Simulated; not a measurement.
# Monolayer WSeS (1H type, a generated structure): what a tunnelling microscope would see, part 2 of 3

The task: relax monolayer WSeS (1H type, a generated structure) and compute the vacuum tail of its states by energy, as an STM tip samples it.

DFT PBE+D3(BJ), scalar-relativistic, plane waves, PAW. Earlier steps stand in the parts before.

**4. Relaxing the atoms**

input.yaml

```yaml
crystal:
  lattice:
    - [3.222784502, 0.0, 0.0]
    - [-1.611392251, 2.7910132496, 0.0]
    - [0.0, 0.0, 21.2610089471]
  atoms:
    - { symbol: W, position: [0.0, 0.0, 0.5041269405] }
    - { symbol: S, position: [0.3333333333, 0.6666666667, 0.5766898917] }
    - { symbol: Se, position: [0.3333333333, 0.6666666667, 0.4233101083] }
basis:
  ecutwfc: 420
  fft_grid_basis: typed
kpoints:
  mp_grid: { grid: [9, 9, 1] }
hamiltonian:
  xc: pbe
  dispersion: d3bj
scf:
  occupations: { method: gaussian, width: 0.05 }
output:
  forces: true
  eigenvalues: true
efield:
  axis: 3
  dipole_correction: true
  ramp_width: 0.04
relax:
  adjacent_minimum: "off"
  f_tol: 0.04
  max_steps: 40
```

The run is started by

```console
$ dft run input.yaml --threads 1 --pin off --max-ram 2211MiB --backend cpu --events-out ev --progress --plain --runs-dir out
```

Log:

```text
Warning: RAYON_NUM_THREADS=1 ignored (pool sized by the plan → 1); use --threads N
Engine: dft, x86_64-unknown-linux-gnu
Pseudopotentials: kind: paw
Pseudopotential: W, paw, valence charge 14, recommended cutoff 420 eV (normal), W.paw
Pseudopotential: S, paw, valence charge 6, recommended cutoff 420 eV (normal), S.paw
Pseudopotential: Se, paw, valence charge 16, recommended cutoff 420 eV (normal), Se.paw
Functional definition: PBE
  parameter kappa = 0.804
  parameter beta = 0.06672455060314922
  exchange = pbe_x(kappa = kappa, mu = beta*pi^2/3)
  correlation = pbe_c(beta = beta)
Crystal: 3 atoms, lattice volume = 191.239 Å³
Basis set: ecut = 420 eV, 3803 PW (Γ), exchange–correlation on 48×48×288 points (8 copies of the dense FFT grid, shifted against one another)
Bands: 22, of which v1, the nominal top of the filled ones, is band 18 counted from 1 (17 counted from 0)
Symmetry: 6 space group operations
Space group: P3m1 (ITA 156), of the structure as read, at distance tolerance 5.8e-5 Å
k-points: 12 of 81 (time reversal used)
Non-local potential: W, projectors of the file, l = 0: 3, l = 1: 2, l = 2: 2, l = 3: 1
Non-local potential: S, projectors of the file, l = 0: 2, l = 1: 2, l = 2: 2
Non-local potential: Se, projectors of the file, l = 0: 2, l = 1: 2, l = 2: 3, l = 3: 1
PAW form: soft (Blöchl's): semilocal exchange-correlation on the pseudo side does not see the compensation charge
PAW one-centre angular grid: W, 590 points (default); XC on 64 Gauss nodes
PAW one-centre angular grid: S, 110 points (default); XC on 64 Gauss nodes
PAW one-centre angular grid: Se, 590 points (default); XC on 64 Gauss nodes
Initial density: superposition of atomic densities (neutral atoms: chi_scale 0, normalization atom), corrected by the library's trained network
Initial wavefunctions: pseudopotential atomic-orbital guess
Functional: x = pbe(κ = 0.804, μ = 0.2195149727645171), c = pbe(β = 0.06672455060314922)
SCF iter   1: F=—  HF=-16758.984262 eV  |F-HF|=—  |Δ(HF+E_count)|=         —  Δρ=3.34e-3  dr2=1.03e-1  ethr=1.77e-3  p=-0.063 e·Å  D=-5.96e-2 V/Å  ΔV_dip=1.27 eV  dr2_dipole=2.73e-2  V_vac-E_F(+/−)=5.27/4.00 eV  ⟨swp⟩=8.8  Hψ=1500  notcnv=0
efield: sawtooth ramp at fractional position 0.9800 (placed from the atoms, in the widest stretch of the axis that holds none; the zero of the levels goes with the place), width 0.0400; the density the first Hamiltonian is built on has a dipole p = -0.063 e·Å; the dipole correction subtracts the counter field D = -5.96e-2 V/Å, which shifts the + side's vacuum level by +1.27 eV against the − side's; the planar-averaged density in the ramp window peaks in size at 2.2e-5 e/Å³
preconditioner: auto → none  [insulator: Δε(μ)=1.831 eV  Ē_g=8.508 eV  σ=0.050 eV  W_gap=1.00  n_scr=12 (ndim 8)  ℏωp=11.4 eV  f_vac=0.680  D(μ)=0.00/eV (n_scr^D=0)  ε∞_Penn≈2.8]
SCF iter   2: F=—  HF=-16759.197784 eV  |F-HF|=—  |Δ(HF+E_count)|=   2.14e-1  Δρ=9.12e-3  dr2=1.93e0  ethr=2.86e-4  p=0.057 e·Å  D=5.40e-2 V/Å  ΔV_dip=-1.15 eV  dr2_dipole=5.14e-1  V_vac-E_F(+/−)=3.93/5.07 eV  ⟨swp⟩=4.7  Hψ=685  notcnv=0  recentre
SCF iter   3: F=—  HF=-16758.977368 eV  |F-HF|=—  |Δ(HF+E_count)|=   2.20e-1  Δρ=1.97e-3  dr2=8.27e-3  ethr=2.86e-4  p=-0.045 e·Å  D=-4.27e-2 V/Å  ΔV_dip=0.91 eV  dr2_dipole=1.81e-3  V_vac-E_F(+/−)=4.99/4.08 eV  ⟨swp⟩=4.2  Hψ=550  notcnv=0
SCF iter   4: F=—  HF=-16758.979540 eV  |F-HF|=—  |Δ(HF+E_count)|=   2.17e-3  Δρ=1.26e-3  dr2=1.81e-3  ethr=2.30e-5  p=-0.038 e·Å  D=-3.64e-2 V/Å  ΔV_dip=0.77 eV  dr2_dipole=3.07e-6  V_vac-E_F(+/−)=4.94/4.17 eV  ⟨swp⟩=1.9  Hψ=428  notcnv=0
SCF iter   5: F=—  HF=-16758.981511 eV  |F-HF|=—  |Δ(HF+E_count)|=   1.97e-3  Δρ=2.53e-4  dr2=7.39e-5  ethr=5.03e-6  p=-0.037 e·Å  D=-3.47e-2 V/Å  ΔV_dip=0.74 eV  dr2_dipole=2.29e-8  V_vac-E_F(+/−)=4.86/4.12 eV  ⟨swp⟩=2.0  Hψ=348  notcnv=0
SCF iter   6: F=—  HF=-16758.981544 eV  |F-HF|=—  |Δ(HF+E_count)|=   3.37e-5  Δρ=1.45e-4  dr2=1.53e-5  ethr=1.11e-7  p=-0.037 e·Å  D=-3.48e-2 V/Å  ΔV_dip=0.74 eV  dr2_dipole=4.55e-8  V_vac-E_F(+/−)=4.86/4.12 eV  ⟨swp⟩=9.9  Hψ=1386  notcnv=0
SCF iter   7: F=-16758.981575 eV  HF=-16758.981576 eV  |F-HF|=1.01e-6  |Δ(HF+E_count)|=   3.16e-5  Δρ=2.75e-5  dr2=1.81e-6  ethr=4.25e-8  p=-0.037 e·Å  D=-3.49e-2 V/Å  ΔV_dip=0.74 eV  dr2_dipole=1.15e-8  V_vac-E_F(+/−)=4.86/4.12 eV  ⟨swp⟩=8.1  Hψ=1218  notcnv=0
SCF 1 converged in 7 iterations: F = -16758.981575 eV  dr2 = 1.81e-6
relax step   1: F+E_penalty+E_count = -16758.98157503 eV  Δ(F+E_penalty+E_count) = +0.000e0 eV  max|allowed force component| = 1.129e-2 eV/Å  Δτ_max = 0.0000 Å  (7 SCF iters, dr2 threshold 4.00e-5 eV, accepted)
Initial density: handed on by an earlier stage of this run
Initial wavefunctions: those handed on with the density
iter 1 solved again at ethr=5.01e-9 eV; its pass at ethr=3.10e-3 eV (dr2=1.80e-6 eV) is discarded
SCF iter   1: F=—  HF=-16758.981563 eV  |F-HF|=—  |Δ(HF+E_count)|=         —  Δρ=2.74e-5  dr2=1.80e-6  ethr=5.01e-9  p=-0.037 e·Å  D=-3.49e-2 V/Å  ΔV_dip=0.74 eV  dr2_dipole=1.22e-8  V_vac-E_F(+/−)=4.86/4.12 eV  ⟨swp⟩=1.0  Hψ=816  notcnv=0
efield: sawtooth ramp at fractional position 0.9800 (handed on by an earlier solve), width 0.0400; the density the first Hamiltonian is built on has a dipole p = -0.037 e·Å; the dipole correction subtracts the counter field D = -3.49e-2 V/Å, which shifts the + side's vacuum level by +0.74 eV against the − side's; the planar-averaged density in the ramp window peaks in size at 7.6e-6 e/Å³
preconditioner: auto → none  [insulator: Δε(μ)=1.808 eV  Ē_g=8.525 eV  σ=0.050 eV  W_gap=1.00  n_scr=12 (ndim 8)  ℏωp=11.4 eV  f_vac=0.680  D(μ)=0.00/eV (n_scr^D=0)  ε∞_Penn≈2.8]
SCF iter   2: F=—  HF=-16758.981576 eV  |F-HF|=—  |Δ(HF+E_count)|=   1.34e-5  Δρ=1.80e-5  dr2=2.99e-6  ethr=5.01e-9  p=-0.037 e·Å  D=-3.50e-2 V/Å  ΔV_dip=0.74 eV  dr2_dipole=4.97e-7  V_vac-E_F(+/−)=4.86/4.12 eV  ⟨swp⟩=2.0  Hψ=392  notcnv=0
SCF iter   3: F=—  HF=-16758.981577 eV  |F-HF|=—  |Δ(HF+E_count)|=   2.96e-7  Δρ=1.67e-5  dr2=5.50e-6  ethr=5.01e-9  p=-0.037 e·Å  D=-3.47e-2 V/Å  ΔV_dip=0.74 eV  dr2_dipole=1.42e-6  V_vac-E_F(+/−)=4.86/4.12 eV  ⟨swp⟩=2.5  Hψ=361  notcnv=0
SCF iter   4: F=—  HF=-16758.981576 eV  |F-HF|=—  |Δ(HF+E_count)|=   5.62e-7  Δρ=7.91e-6  dr2=3.85e-7  ethr=5.01e-9  p=-0.037 e·Å  D=-3.49e-2 V/Å  ΔV_dip=0.74 eV  dr2_dipole=5.43e-9  V_vac-E_F(+/−)=4.86/4.12 eV  ⟨swp⟩=2.0  Hψ=309  notcnv=0
SCF iter   5: F=-16758.981576 eV  HF=-16758.981576 eV  |F-HF|=3.76e-8  |Δ(HF+E_count)|=   3.86e-8  Δρ=3.94e-6  dr2=2.01e-8  ethr=2.78e-10  p=-0.037 e·Å  D=-3.49e-2 V/Å  ΔV_dip=0.74 eV  dr2_dipole=7.79e-10  V_vac-E_F(+/−)=4.86/4.12 eV  ⟨swp⟩=5.0  Hψ=1086  notcnv=0
SCF 2 converged in 5 iterations: F = -16758.981576 eV  dr2 = 2.01e-8
relax step   2: F+E_penalty+E_count = -16758.98157595 eV  Δ(F+E_penalty+E_count) = -9.185e-7 eV  max|allowed force component| = 1.142e-2 eV/Å  Δτ_max = 0.0000 Å  (5 SCF iters, accepted)
SCF converged after 5 iterations
Free energy (F): -16758.981576 eV
Harris-Foulkes:  -16758.981576 eV  (|F-HF|=3.76e-8)
Internal energy: -16758.981576 eV  (E = F + TS)
E sigma→0 (E₀):  -16758.981576 eV
Fermi energy:    0.663892 eV
Dipole field:    D = -0.034909 V/Å  (p = -0.036894 e·Å, saw-weighted, corrected)
Work function:   Φ+ = 4.8614 eV   Φ− = 4.1191 eV
Levels:          The Fermi level and band energies are counted from a zero that moves with the ramp; work functions are not
--- Per-component energies (eV) ---
  E_band       = -956.230597
  E_kinetic    = 677.574436
  E_local      = -31880.986481  (includes V_loc(G=0)·N_el)
  E_nonlocal   = -566.422402
  E_hartree    = 15575.559704
  E_xc         = -469.148836
  E_vxc        = -425.616175  (∫ρ·V_xc dr)
  E_paw        = -11074.256588  (= ΣΔE_a)
  E_vpaw       = 88.611059  (= ΣTr[D̂ρ^β])
  E_aug_tail   = -0.000669  (compensation charges beyond the density's cutoff)
  E_efield     = 0.000644  (sawtooth field / dipole correction)
  E_vefield    = -0.525024  (∫n·V_field dr)
  E_ewald      = 10979.670253
  E_disp       = -0.971639  (pairwise vdW)
  E_smearing   = -0.000000  (= −TS)
  E_closure    = 0.000000  (closes the sum)
  Σ components = -16758.981576   (vs F -16758.981576, Δ=0.00e0)
--- Forces (eV/Å), atoms counted from 1 ---
  atom   1  W      0.00000000     0.00000000     0.00226596
  atom   2  S      0.00000000    -0.00000000    -0.01141048
  atom   3  Se    -0.00000000    -0.00000000     0.00916239
  max |Σ_I F_I| component: 1.79e-5 eV/Å
--- Band table (eV; the first three rows and the last of 12) ---
  k-point 0: bands = ["-74.1570", "-47.7591", "-47.7591", "-47.7258", "-47.7258", "-47.7131", "-38.4495", "-38.2901", "-38.2901", "-15.0757", "-13.5764", "-6.5228", "-2.8916", "-2.8916", "-2.5438", "-1.4546", "-1.4546", "-0.3888", "2.7312", "2.7312", "2.9730", "2.9730"]
  k-point 1: bands = ["-74.1554", "-47.7591", "-47.7585", "-47.7261", "-47.7259", "-47.7128", "-38.4429", "-38.3247", "-38.2981", "-14.8805", "-13.4876", "-6.2833", "-3.4489", "-2.8142", "-2.7546", "-1.7050", "-1.5282", "-0.4660", "2.3115", "2.5613", "2.7128", "3.1121"]
  k-point 2: bands = ["-74.1512", "-47.7592", "-47.7568", "-47.7268", "-47.7261", "-47.7120", "-38.4262", "-38.4114", "-38.3184", "-14.3434", "-13.2467", "-5.7046", "-4.4325", "-3.6685", "-2.7183", "-1.8799", "-1.8663", "-0.9233", "1.7938", "2.3630", "2.7400", "3.7179"]
  k-point 11: bands = ["-74.1413", "-47.7563", "-47.7556", "-47.7277", "-47.7273", "-47.7101", "-38.5070", "-38.4772", "-38.3858", "-12.6455", "-12.4939", "-5.8173", "-5.5532", "-4.6724", "-4.0373", "-3.5363", "-2.6135", "-0.2400", "1.5677", "2.8247", "3.5710", "5.0847"]
--- Relaxed structure (2 steps of the walk, 2 accepted, 0 SCFs on fresh bases) ---
  F+E_penalty+E_count = -16758.98157595 eV   max|allowed force component| = 1.142e-2 eV/Å
  atoms:
    - { symbol: W, position: [-6.162975822039155e-33, -3.700743415524895e-17, 0.5041269405] }
    - { symbol: S, position: [0.3333333333333333, 0.6666666666666666, 0.5766898917] }
    - { symbol: Se, position: [0.3333333333333333, 0.6666666666666666, 0.4233101083] }
```

It took 4.2 s on 1 thread of AMD EPYC 9R45 (Zen 5), shared host; peak memory 0.46 GiB.

The steps of the relaxation:

| step | energy from step 1 (eV/cell) | largest force component (eV/Å) |
| --- | --- | --- |
| 1 | 0.0000 | 0.0113 |
| 2 | 0.0000 | 0.0114 |

Step 1 is the start.

From the log: gap on the mesh 1.81 eV; dipole along +c -0.037 e·Å per cell.

(Continued in part 3 of 3.)
